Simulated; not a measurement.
# AcP (CsCl type): the equilibrium volume, part 2 of 2

Aim: the volume at which the pressure of AcP (CsCl type) vanishes. The start comes from a prototype table, not from a measured structure.

DFT r²SCAN, scalar-relativistic, plane waves, PAW (the target; the first runs use scalar-relativistic PBE).

### 6 Volume 26.905 Å³/atom

Input file input.yaml:

```yaml
crystal:
  lattice:
    - [3.7753340147, 0.0, 0.0]
    - [0.0, 3.7753340147, 0.0]
    - [0.0, 0.0, 3.7753340147]
  atoms:
    - { symbol: Ac, position: [0.0, 0.0, 0.0] }
    - { symbol: P, position: [0.5, 0.5, 0.5] }
basis:
  ecutwfc: 600
  ecutrho_ratio: 5
kpoints:
  mp_grid: { grid: [10, 10, 10] }
hamiltonian:
  xc: r2scan
scf:
  occupations: { method: gaussian, width: 0.05 }
output:
  forces: true
  stress: true
  eigenvalues: true
```

Standard output:

```text
Warning: RAYON_NUM_THREADS=4 ignored (pool sized by the plan → 4); use --threads N
Engine: dft, x86_64-unknown-linux-gnu
Pseudopotentials: kind: paw
Pseudopotential: Ac, paw, valence charge 21, recommended cutoff 590 eV (normal), Ac.paw
Pseudopotential: P, paw, valence charge 5, recommended cutoff 500 eV (meta_gga), P.paw
Functional definition: r2SCAN
  parameter k0 = 0.174
  parameter k1 = 0.065
  parameter a1 = 4.9479
  exchange = r2scan_x(k0 = k0, k1 = k1, a1 = a1)
  correlation = r2scan_c
Crystal: 2 atoms, lattice volume = 53.810 Å³
Basis set: ecut = 600 eV, 1791 PW (Γ), exchange–correlation on 144×144×144 points (64 copies of the dense FFT grid, shifted against one another)
Bands: 17, of which v1, the nominal top of the filled ones, is band 13 counted from 1 (12 counted from 0)
Symmetry: 48 space group operations
Space group: Pm-3m (ITA 221), of the structure as read, at distance tolerance 3.8e-5 Å
k-points: 56 of 1000
Non-local potential: Ac, projectors of the file, l = 0: 3, l = 1: 3, l = 2: 3, l = 3: 3
Non-local potential: P, projectors of the file, l = 0: 2, l = 1: 2, l = 2: 2
PAW form: soft (Blöchl's): semilocal exchange-correlation on the pseudo side does not see the compensation charge
PAW frozen core: Ac, regenerated for the run's functional (the file was generated under x = pbe(κ = 0.804, μ = 0.2195149727645171), c = pbe(β = 0.06672455060314922))
PAW frozen core: P, regenerated for the run's functional (the file was generated under x = pbe(κ = 0.804, μ = 0.2195149727645171), c = pbe(β = 0.06672455060314922))
PAW one-centre angular grid: Ac, 590 points (default); XC on 224 Gauss nodes
PAW one-centre angular grid: P, 302 points (default); XC on 160 Gauss nodes
Initial density: superposition of atomic densities (chi_scale 0.1, normalization cell, long waves kept (reshape's long-wave potential 0.00 eV rms))
Initial wavefunctions: pseudopotential atomic-orbital guess
Functional: x = r2scan, c = r2scan; τ floored in thin density (d = 2e-4 eV/Å³)
iter 1 solved again at ethr=1.52e-3 eV; its pass at ethr=3.10e-3 eV (dr2=3.96e-1 eV) is discarded
SCF iter   1: F=—  HF=-16804.322179 eV  |F-HF|=—  |Δ(HF+E_count)|=         —  Δρ=2.23e-2  dr2=3.95e-1  dr2_τ=1.01e-2  ethr=1.52e-3  ⟨swp⟩=1.2  Hψ=8551  notcnv=0
preconditioner: auto → Resta (q_TF=auto, 2.417 Å⁻¹)  ε∞=3.5  [insulator: Δε(μ)=0.102 eV  Ē_g=12.086 eV  σ=0.050 eV  W_gap=0.55  n_scr=18 (ndim 8)  ℏωp=18.9 eV  f_vac=0.000  D(μ)=0.49/eV (n_scr^D=0)  ε∞_Penn≈3.5]
SCF iter   2: F=—  HF=-16804.513664 eV  |F-HF|=—  |Δ(HF+E_count)|=   1.91e-1  Δρ=1.46e-2  dr2=1.42e-1  dr2_τ=2.23e-3  ethr=1.52e-3  ⟨swp⟩=3.1  Hψ=1593  notcnv=0
SCF iter   3: F=—  HF=-16804.569787 eV  |F-HF|=—  |Δ(HF+E_count)|=   5.61e-2  Δρ=2.26e-3  dr2=2.83e-3  dr2_τ=1.48e-4  ethr=5.47e-4  ⟨swp⟩=3.3  Hψ=1756  notcnv=0
SCF iter   4: F=—  HF=-16804.571699 eV  |F-HF|=—  |Δ(HF+E_count)|=   1.91e-3  Δρ=6.28e-4  dr2=4.03e-4  dr2_τ=1.51e-5  ethr=1.09e-5  ⟨swp⟩=2.2  Hψ=1609  notcnv=0
SCF iter   5: F=—  HF=-16804.571740 eV  |F-HF|=—  |Δ(HF+E_count)|=   4.11e-5  Δρ=1.66e-4  dr2=2.55e-5  dr2_τ=6.37e-7  ethr=1.55e-6  ⟨swp⟩=2.1  Hψ=1189  notcnv=0
SCF iter   6: F=—  HF=-16804.571744 eV  |F-HF|=—  |Δ(HF+E_count)|=   4.41e-6  Δρ=3.03e-5  dr2=4.69e-7  dr2_τ=1.30e-8  ethr=9.79e-8  ⟨swp⟩=2.3  Hψ=1387  notcnv=0
SCF iter   7: F=-16804.571744 eV  HF=-16804.571744 eV  |F-HF|=1.23e-9  |Δ(HF+E_count)|=   3.05e-7  Δρ=2.94e-6  dr2=4.51e-9  dr2_τ=1.19e-10  ethr=3.85e-10  ⟨swp⟩=10.0  Hψ=6240  notcnv=0
SCF 1 converged in 7 iterations: F = -16804.571744 eV  dr2 = 4.51e-9
SCF converged after 7 iterations
Free energy (F): -16804.571744 eV
Harris-Foulkes:  -16804.571744 eV  (|F-HF|=1.23e-9)
Internal energy: -16804.571167 eV  (E = F + TS)
E sigma→0 (E₀):  -16804.571456 eV
Entropy (-TS):   -0.000577 eV (-0.289 meV/atom)
Fermi energy:    13.071028 eV
--- Per-component energies (eV) ---
  E_band       = -614.477391
  E_kinetic    = 466.927247
  E_local      = -3360.037403  (includes V_loc(G=0)·N_el)
  E_nonlocal   = 661.444158
  E_hartree    = 1182.326337
  E_xc         = -663.718316
  E_vxc        = -316.216081  (∫ρ·V_xc dr)
  E_paw        = -12249.095319  (= ΣΔE_a)
  E_vpaw       = -449.773474  (= ΣTr[D̂ρ^β])
  E_aug_tail   = 0.000685  (compensation charges beyond the density's cutoff)
  E_vtau       = 18.524737  (kinetic-family band-sum trace: ∫τ·v_τ [+ j·A + Jᵃ·Aᵃ] dr)
  E_ewald      = -2842.652710
  E_core_change = 0.234154  (= ΣΔE_core)
  E_smearing   = -0.000577  (= −TS)
  E_closure    = 0.000000  (closes the sum)
  Σ components = -16804.571744   (vs F -16804.571744, Δ=0.00e0)
--- Forces (eV/Å), atoms counted from 1 ---
  atom   1  Ac     0.00000000    -0.00000000    -0.00000000
  atom   2  P      0.00000000    -0.00000000     0.00000000
  max |Σ_I F_I| component: 9.53e-31 eV/Å
--- Stress (GPa, compression-positive) ---
        0.188123       0.000000       0.000000
        0.000000       0.188123       0.000000
        0.000000       0.000000       0.188123
  P = ⅓ Tr σ = 0.1881 GPa (1.881 kbar)
--- Band table (eV; the first three rows and the last of 56) ---
  k-point 0: bands = ["-62.8170", "-62.8170", "-62.7947", "-62.7947", "-62.7947", "-23.1515", "-2.0777", "-2.0777", "-2.0777", "2.5791", "12.6766", "12.6766", "13.1791", "13.1791", "13.1791", "17.0355", "18.3913"]
  k-point 1: bands = ["-62.8170", "-62.8170", "-62.7947", "-62.7947", "-62.7947", "-23.1452", "-2.2426", "-2.0639", "-2.0639", "2.7547", "12.1441", "12.7518", "13.0710", "13.0710", "13.4956", "17.5790", "18.0917"]
  k-point 2: bands = ["-62.8170", "-62.8168", "-62.7947", "-62.7947", "-62.7947", "-23.1285", "-2.6302", "-2.0276", "-2.0276", "3.1932", "11.0511", "12.7921", "12.7921", "12.9705", "14.4072", "17.6647", "17.8964"]
  k-point 55: bands = ["-62.8158", "-62.8158", "-62.7949", "-62.7949", "-62.7949", "-22.9580", "-2.8524", "-2.8524", "-2.8524", "4.4885", "9.1544", "9.1544", "9.1544", "18.3913", "18.3913", "18.3913", "19.6132"]
```

Wall time 4.7 s (4 threads of an x86-64 CPU, shared host); peak memory 0.7 GiB.

Read off: volume 26.905 Å³/atom, pressure 0.19 GPa, metallic.

### 7 Stepping to 26.977 Å³/atom

input.yaml, as its differences from that of step 6:

```diff
@@ -2,5 +2,5 @@
   lattice:
-    - [3.7753340147, 0.0, 0.0]
-    - [0.0, 3.7753340147, 0.0]
-    - [0.0, 0.0, 3.7753340147]
+    - [3.7786831228, 0.0, 0.0]
+    - [0.0, 3.7786831228, 0.0]
+    - [0.0, 0.0, 3.7786831228]
   atoms:
```

Standard output:

```text
Warning: RAYON_NUM_THREADS=4 ignored (pool sized by the plan → 4); use --threads N
[... 10 set-up lines as earlier in the session ...]
Crystal: 2 atoms, lattice volume = 53.954 Å³
Basis set: ecut = 600 eV, 1791 PW (Γ), exchange–correlation on 144×144×144 points (64 copies of the dense FFT grid, shifted against one another)
Bands: 17, of which v1, the nominal top of the filled ones, is band 13 counted from 1 (12 counted from 0)
[... 2 set-up lines as earlier in the session ...]
k-points: 56 of 1000
[... 10 set-up lines as earlier in the session ...]
iter 1 solved again at ethr=1.53e-3 eV; its pass at ethr=3.10e-3 eV (dr2=3.98e-1 eV) is discarded
SCF iter   1: F=—  HF=-16804.323168 eV  |F-HF|=—  |Δ(HF+E_count)|=         —  Δρ=2.23e-2  dr2=3.97e-1  dr2_τ=1.00e-2  ethr=1.53e-3  ⟨swp⟩=1.2  Hψ=8529  notcnv=0
preconditioner: auto → Resta (q_TF=auto, 2.416 Å⁻¹)  ε∞=3.5  [insulator: Δε(μ)=0.102 eV  Ē_g=12.081 eV  σ=0.050 eV  W_gap=0.56  n_scr=18 (ndim 8)  ℏωp=18.9 eV  f_vac=0.000  D(μ)=0.50/eV (n_scr^D=0)  ε∞_Penn≈3.5]
SCF iter   2: F=—  HF=-16804.513691 eV  |F-HF|=—  |Δ(HF+E_count)|=   1.91e-1  Δρ=1.46e-2  dr2=1.42e-1  dr2_τ=2.24e-3  ethr=1.53e-3  ⟨swp⟩=3.1  Hψ=1594  notcnv=0
SCF iter   3: F=—  HF=-16804.569847 eV  |F-HF|=—  |Δ(HF+E_count)|=   5.62e-2  Δρ=2.26e-3  dr2=2.82e-3  dr2_τ=1.50e-4  ethr=5.48e-4  ⟨swp⟩=3.3  Hψ=1725  notcnv=0
SCF iter   4: F=—  HF=-16804.571785 eV  |F-HF|=—  |Δ(HF+E_count)|=   1.94e-3  Δρ=6.13e-4  dr2=3.81e-4  dr2_τ=1.44e-5  ethr=1.08e-5  ⟨swp⟩=2.3  Hψ=1634  notcnv=0
SCF iter   5: F=—  HF=-16804.571830 eV  |F-HF|=—  |Δ(HF+E_count)|=   4.50e-5  Δρ=1.68e-4  dr2=2.64e-5  dr2_τ=6.28e-7  ethr=1.46e-6  ⟨swp⟩=2.0  Hψ=1183  notcnv=0
SCF iter   6: F=—  HF=-16804.571828 eV  |F-HF|=—  |Δ(HF+E_count)|=   1.93e-6  Δρ=2.98e-5  dr2=4.27e-7  dr2_τ=1.37e-8  ethr=1.01e-7  ⟨swp⟩=2.1  Hψ=1365  notcnv=0
SCF iter   7: F=-16804.571828 eV  HF=-16804.571828 eV  |F-HF|=3.42e-10  |Δ(HF+E_count)|=   2.79e-7  Δρ=3.25e-6  dr2=6.43e-9  dr2_τ=1.90e-10  ethr=3.85e-10  ⟨swp⟩=9.8  Hψ=6209  notcnv=0
SCF 1 converged in 7 iterations: F = -16804.571828 eV  dr2 = 6.43e-9
SCF converged after 7 iterations
Free energy (F): -16804.571828 eV
Harris-Foulkes:  -16804.571828 eV  (|F-HF|=3.42e-10)
Internal energy: -16804.571240 eV  (E = F + TS)
E sigma→0 (E₀):  -16804.571534 eV
Entropy (-TS):   -0.000588 eV (-0.294 meV/atom)
Fermi energy:    13.030089 eV
--- Per-component energies (eV) ---
  E_band       = -615.659371
  E_kinetic    = 466.806199
  E_local      = -3363.784601  (includes V_loc(G=0)·N_el)
  E_nonlocal   = 661.419196
  E_hartree    = 1183.645635
  E_xc         = -663.670758
  E_vxc        = -316.148238  (∫ρ·V_xc dr)
  E_paw        = -12249.088546  (= ΣΔE_a)
  E_vpaw       = -449.766476  (= ΣTr[D̂ρ^β])
  E_aug_tail   = 0.000702  (compensation charges beyond the density's cutoff)
  E_vtau       = 18.522984  (kinetic-family band-sum trace: ∫τ·v_τ [+ j·A + Jᵃ·Aᵃ] dr)
  E_ewald      = -2840.133221
  E_core_change = 0.234154  (= ΣΔE_core)
  E_smearing   = -0.000588  (= −TS)
  E_closure    = 0.000000  (closes the sum)
  Σ components = -16804.571828   (vs F -16804.571828, Δ=0.00e0)
--- Forces (eV/Å), atoms counted from 1 ---
  atom   1  Ac    -0.00000000     0.00000000     0.00000000
  atom   2  P      0.00000000    -0.00000000    -0.00000000
  max |Σ_I F_I| component: 1.18e-30 eV/Å
--- Stress (GPa, compression-positive) ---
       -0.000384       0.000000       0.000000
        0.000000      -0.000384       0.000000
        0.000000       0.000000      -0.000384
  P = ⅓ Tr σ = -0.0004 GPa (-0.004 kbar)
--- Band table (eV; the first three rows and the last of 56) ---
  k-point 0: bands = ["-62.8683", "-62.8683", "-62.8460", "-62.8460", "-62.8460", "-23.1997", "-2.1271", "-2.1271", "-2.1271", "2.5480", "12.6417", "12.6417", "13.1363", "13.1363", "13.1363", "16.9678", "18.3454"]
  k-point 1: bands = ["-62.8683", "-62.8682", "-62.8460", "-62.8460", "-62.8460", "-23.1934", "-2.2902", "-2.1134", "-2.1134", "2.7221", "12.1048", "12.7167", "13.0288", "13.0288", "13.4563", "17.5114", "18.0452"]
  k-point 2: bands = ["-62.8683", "-62.8680", "-62.8461", "-62.8461", "-62.8460", "-23.1769", "-2.6741", "-2.0775", "-2.0775", "3.1575", "11.0118", "12.7514", "12.7514", "12.9347", "14.3665", "17.6221", "17.8505"]
  k-point 55: bands = ["-62.8671", "-62.8671", "-62.8463", "-62.8463", "-62.8463", "-23.0084", "-2.8962", "-2.8962", "-2.8962", "4.4506", "9.1259", "9.1259", "9.1259", "18.3404", "18.3404", "18.3404", "19.5617"]
```

Run time: 4.5 s. Hardware: 4 threads of an x86-64 CPU, shared host; peak memory 0.7 GiB.

This gives: volume 26.977 Å³/atom, pressure 0.00 GPa, no gap.

### 8 The way to zero pressure

```tsv
step	level	mesh	relaxed	volume (Å³/atom)	pressure (GPa)
2	PBE	6×6×6	nothing	28.858	-4.31
3	PBE	6×6×6	nothing	28.030	-2.78
4	PBE	6×6×6	nothing	26.798	-0.01
5	r²SCAN	10×10×10	nothing	26.798	0.47
6	r²SCAN	10×10×10	nothing	26.905	0.19
7	r²SCAN	10×10×10	nothing	26.977	0.00
```

How the cell compares, before and after:

| cell as typed | before | after | change |
| --- | --- | --- | --- |
| a (Å) | 3.865 | 3.779 | -2.2 % |
| b (Å) | 3.865 | 3.779 | -2.2 % |
| c (Å) | 3.865 | 3.779 | -2.2 % |
| volume (Å³/atom) | 28.858 | 26.977 | -6.5 % |
| shortest distance (Å) | 3.347 | 3.272 | -2.2 % |
| space group | Pm-3m | Pm-3m | same |

### 9 Outcome

What follows sums up all 2 parts. Changes of volume or cell count from the first structure of part 1.

```
         quantity                                                                      value
           volume                                                             26.977 Å³/atom
         pressure                                                                   0.00 GPa
conventional cell  a = 3.779 Å, b = 3.779 Å, c = 3.779 Å, α = 90.00°, β = 90.00°, γ = 90.00°
  gap on the mesh                                                               none (metal)
```

**Reading.** From the first run shown, the volume went from 28.86 to 26.98 Å³/atom (-6.5 %) in 6 runs, where the pressure is zero within 0.01 GPa. Spin–orbit coupling is left out, though the cell holds Ac; in elements this heavy it can shift levels and gaps by tenths of an eV.
